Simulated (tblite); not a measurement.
# GeSiH5O2F (SMILES [OH][GeH2][SiH](O)F): IPEA1-xTB

Aim: the vertical singlet–triplet gap of GeSiH5O2F at IPEA1-xTB, from 2 runs. The job is set up through a Python script.

The results are computed with tblite 0.8.0.

30 further runs of the same task are left out: 30 set aside as unsound or not needed.

### 1 The structure to begin with

GeSiH5O2F has 10 atoms, charge 0, and is taken as a singlet. As SMILES, `[OH][GeH2][SiH](O)F`. The shape is that of a PBE0-D4/def2-TZVP optimisation. This is one conformer, not always the lowest.

Bond lengths: O1–Ge2 1.787 Å, Ge2–Si3 2.391 Å, Si3–O4 1.641 Å, Si3–F5 1.600 Å, O1–H6 0.961 Å, Ge2–H7 1.538 Å, Ge2–H8 1.541 Å, Si3–H9 1.486 Å, O4–H10 0.959 Å. Some angles: O1–Ge2–Si3 105.3°, Ge2–Si3–O4 101.3°, Ge2–Si3–F5 111.6°, O4–Si3–F5 110.4°, O1–Ge2–H7 107.8°, O1–Ge2–H8 108.1°, Si3–Ge2–H7 113.7°, Si3–Ge2–H8 112.5°, Ge2–O1–H6 110.4°, Ge2–Si3–H9 117.6°.

### 2 Energy and gradient at IPEA1-xTB

xtb_job.py reads:

```python
import json
import numpy as np
from tblite.interface import Calculator

symbols = ["O", "Ge", "Si", "O", "F", "H", "H", "H", "H", "H"]
numbers = np.array([8, 32, 14, 8, 9, 1, 1, 1, 1, 1])
positions = np.array([  # bohr
    [-2.359890, 0.891762, 3.279242],
    [-1.944150, 1.837570, 0.063684],
    [1.456979, -0.695608, -1.494962],
    [2.008779, -2.534123, 0.940139],
    [3.895103, 0.978878, -2.123863],
    [-1.230590, -0.471298, 3.688745],
    [-1.382146, 4.689544, 0.039873],
    [-4.441045, 1.345107, -1.352666],
    [0.994374, -2.214003, -3.811011],
    [3.159622, -3.924772, 0.776677],
])

calc = Calculator("IPEA1-xTB", numbers, positions, charge=0, uhf=0)
calc.set("accuracy", 0.1)
calc.add("spin-polarization", 1.0)
sp = calc.singlepoint()

print(f"Total energy: {sp.get('energy'):.8f} Eh")
eps = np.atleast_2d(sp.get("orbital-energies")) * 27.211386
occ = np.atleast_2d(sp.get("orbital-occupations"))
filled = occ.sum(axis=0) if eps.shape[0] == 1 else occ[0]
homo = np.nonzero(filled > 0.5)[0].max()
print(f"HOMO {eps[0, homo]:.4f} eV")
if homo + 1 < eps.shape[1]:
    print(f"LUMO {eps[0, homo + 1]:.4f} eV, gap {eps[0, homo + 1] - eps[0, homo]:.4f} eV")
mu = sp.get("dipole") * 2.541746
print(f"dipole: {np.linalg.norm(mu):.4f} D, components " + " ".join(f"{c:.4f}" for c in mu))
q = sp.get("charges")
g = sp.get("gradient")
print("atom     charge      dE/dx        dE/dy        dE/dz   (Eh/bohr)")
for i, s in enumerate(symbols):
    print(f"{s:<2}{i + 1:<3} {q[i]:9.4f} {g[i, 0]:12.7f} {g[i, 1]:12.7f} {g[i, 2]:12.7f}")
print(f"gradient norm {np.linalg.norm(g):.6f} Eh/bohr")
out = {k: np.asarray(sp.get(k)).tolist() for k in ("energy", "gradient", "charges", "dipole", "orbital-energies", "orbital-occupations")}
out.update(symbols=symbols, positions=(positions * 0.529177210903).tolist())
json.dump(out, open("results.json", "w"))
```

Command:

```bash
python xtb_job.py
```

Output:

```text
------------------------------------------------------------
  cycle        total energy    energy error   density error
------------------------------------------------------------
      1     -21.80073270679  -2.1915866E+01   3.4540380E-01
      2     -21.97798484628  -1.7725214E-01   1.9260940E-01
      3     -21.95267359330   2.5311253E-02   1.1275085E-01
      4     -22.02588923409  -7.3215641E-02   2.0250952E-02
      5     -22.03039595935  -4.5067253E-03   9.2451763E-03
      6     -22.03128618256  -8.9022321E-04   2.7788502E-03
      7     -22.03134641605  -6.0233490E-05   1.2015967E-03
      8     -22.03135166806  -5.2520109E-06   4.0396752E-04
      9     -22.03135194682  -2.7876406E-07   1.6408349E-04
     10     -22.03135224812  -3.0130004E-07   2.1873441E-05
     11     -22.03135225109  -2.9717953E-09   1.8693749E-05
     12     -22.03135225515  -4.0604178E-09   1.1999220E-06
------------------------------------------------------------

 total:                                   0.033 sec
Total energy: -22.03135226 Eh
HOMO -12.2457 eV
LUMO -7.5660 eV, gap 4.6797 eV
dipole: 4.5322 D, components 2.2358 -3.9323 -0.2816
atom     charge      dE/dx        dE/dy        dE/dz   (Eh/bohr)
O 1     -0.2828    0.0040898    0.0000641   -0.0090931
Ge2     -0.2499   -0.0094757   -0.0014607    0.0223390
Si3      0.3842    0.0089896    0.0115178   -0.0100348
O 4     -0.2779   -0.0013373   -0.0120548    0.0384606
F 5     -0.1568    0.0039719    0.0008784    0.0007261
H 6      0.2505    0.0005260    0.0001037   -0.0027898
H 7      0.0410    0.0101255    0.0191509    0.0005999
H 8      0.0389   -0.0160473   -0.0095355   -0.0108608
H 9     -0.0060   -0.0040245   -0.0102897   -0.0138222
H 10     0.2589    0.0031819    0.0016257   -0.0155248
gradient norm 0.064490 Eh/bohr
```

Wall time 0.36 s (1 thread of Intel Xeon at 2.50GHz (Skylake/Cascade Lake), shared host).

### 3 The triplet

job.py reads:

```python
"""IPEA1-xTB energy and gradient"""
import json
import numpy as np
from tblite.interface import Calculator

symbols = ["O", "Ge", "Si", "O", "F", "H", "H", "H", "H", "H"]
numbers = np.array([8, 32, 14, 8, 9, 1, 1, 1, 1, 1])
positions = np.array([
    [-1.248800, 0.471900, 1.735300],
    [-1.028800, 0.972400, 0.033700],
    [0.771000, -0.368100, -0.791100],
    [1.063000, -1.341000, 0.497500],
    [2.061200, 0.518000, -1.123900],
    [-0.651200, -0.249400, 1.952000],
    [-0.731400, 2.481600, 0.021100],
    [-2.350100, 0.711800, -0.715800],
    [0.526200, -1.171600, -2.016700],
    [1.672000, -2.076900, 0.411000],
]) / 0.5291772  # angstrom to bohr

calc = Calculator("IPEA1-xTB", numbers, positions, charge=0, uhf=2)
calc.set("accuracy", 0.1)
calc.add("spin-polarization", 1.0)
res = calc.singlepoint()

print(f"Energy: {res.get('energy'):.8f} Eh")
eps = np.atleast_2d(res.get("orbital-energies")) * 27.211386
occ = np.atleast_2d(res.get("orbital-occupations"))
filled = occ.sum(axis=0) if eps.shape[0] == 1 else occ[0]
homo = np.nonzero(filled > 0.5)[0].max()
print(f"HOMO {eps[0, homo]:.4f} eV")
if homo + 1 < eps.shape[1]:
    print(f"LUMO {eps[0, homo + 1]:.4f} eV, gap {eps[0, homo + 1] - eps[0, homo]:.4f} eV")
mu = res.get("dipole") * 2.541746
print(f"|mu|: {np.linalg.norm(mu):.4f} D, components " + " ".join(f"{c:.4f}" for c in mu))
q = res.get("charges")
g = res.get("gradient")
print("atom     charge      dE/dx        dE/dy        dE/dz   (Eh/bohr)")
for i, s in enumerate(symbols):
    print(f"{s:<2}{i + 1:<3} {q[i]:9.4f} {g[i, 0]:12.7f} {g[i, 1]:12.7f} {g[i, 2]:12.7f}")
print(f"gradient norm {np.linalg.norm(g):.6f} Eh/bohr")
out = {k: np.asarray(res.get(k)).tolist() for k in ("energy", "gradient", "charges", "dipole", "orbital-energies", "orbital-occupations")}
out.update(symbols=symbols, positions=(positions * 0.529177210903).tolist())
json.dump(out, open("results.json", "w"))
```

Command:

```bash
python job.py
```

Output:

```text
------------------------------------------------------------
  cycle        total energy    energy error   density error
------------------------------------------------------------
      1     -21.32422083765  -2.1439354E+01   3.7560603E-01
      2     -21.06642223842   2.5779860E-01   3.5358110E-01
      3     -21.41872906120  -3.5230682E-01   2.1004136E-01
      4     -21.66424266921  -2.4551361E-01   1.1806024E-01
      5     -21.84182286287  -1.7758019E-01   5.5190068E-02
      6     -21.85359449559  -1.1771633E-02   4.7516498E-02
      7     -21.85111878721   2.4757084E-03   3.3049759E-02
      8     -21.85567029175  -4.5515045E-03   1.7683873E-02
      9     -21.85636518416  -6.9489240E-04   7.1890062E-03
     10     -21.85662390836  -2.5872421E-04   2.6384978E-03
     11     -21.85663195015  -8.0417847E-06   9.5316214E-04
     12     -21.85663973040  -7.7802535E-06   2.4950151E-04
     13     -21.85663999787  -2.6746234E-07   7.8603879E-05
     14     -21.85663998661   1.1257747E-08   5.3946901E-05
     15     -21.85664000567  -1.9060259E-08   1.8115293E-05
     16     -21.85664000752  -1.8528006E-09   2.0527564E-06
     17     -21.85664000754  -2.0744295E-11   1.9739354E-06
------------------------------------------------------------

 total:                                   0.053 sec
Energy: -21.85664001 Eh
HOMO -7.1540 eV
LUMO -6.7409 eV, gap 0.4131 eV
|mu|: 3.0787 D, components 0.5771 -2.9543 -0.6460
atom     charge      dE/dx        dE/dy        dE/dz   (Eh/bohr)
O 1     -0.2926    0.0010345    0.0006417   -0.0012922
Ge2     -0.1876    0.0078709   -0.0136760    0.0160042
Si3      0.3661    0.0133629    0.0137523   -0.0145252
O 4     -0.3115   -0.0010895   -0.0111403    0.0385471
F 5     -0.1611   -0.0023817   -0.0057972    0.0037727
H 6      0.2081    0.0018257    0.0025212   -0.0099066
H 7      0.0537    0.0025166    0.0241382    0.0068441
H 8      0.0498   -0.0213487   -0.0043948   -0.0070657
H 9      0.0637    0.0042980   -0.0180222   -0.0128618
H 10     0.2114   -0.0060886    0.0119771   -0.0195167
gradient norm 0.071347 Eh/bohr
```

It took 0.42 s on 1 thread of Intel Xeon at 2.50GHz (Skylake/Cascade Lake), shared host.

### 4 Results

At IPEA1-xTB:

| quantity | value |
| --- | --- |
| singlet: total energy | -22.03135 Eh |
| singlet: dipole moment | 4.53 D |
| singlet: HOMO energy | -12.25 eV |
| singlet: LUMO energy | -7.57 eV |
| singlet: HOMO–LUMO gap | 4.68 eV |
| singlet: largest force on an atom | 2.074 eV/Å |
| triplet: total energy | -21.85664 Eh |
| triplet: dipole moment | 3.08 D |
| triplet: HOMO energy (as the program lists it) | -7.15 eV |
| triplet: LUMO energy (as the program lists it) | -6.74 eV |
| triplet: largest force on an atom | 2.064 eV/Å |
| vertical energy of the triplet above the singlet | 4.754 eV |

**Reading.** At this shape the triplet lies 4.75 eV (110 kcal/mol) above the singlet. The largest force (singlet) is 2.07 eV/Å: the shape isn't a stationary point for this species at this level.
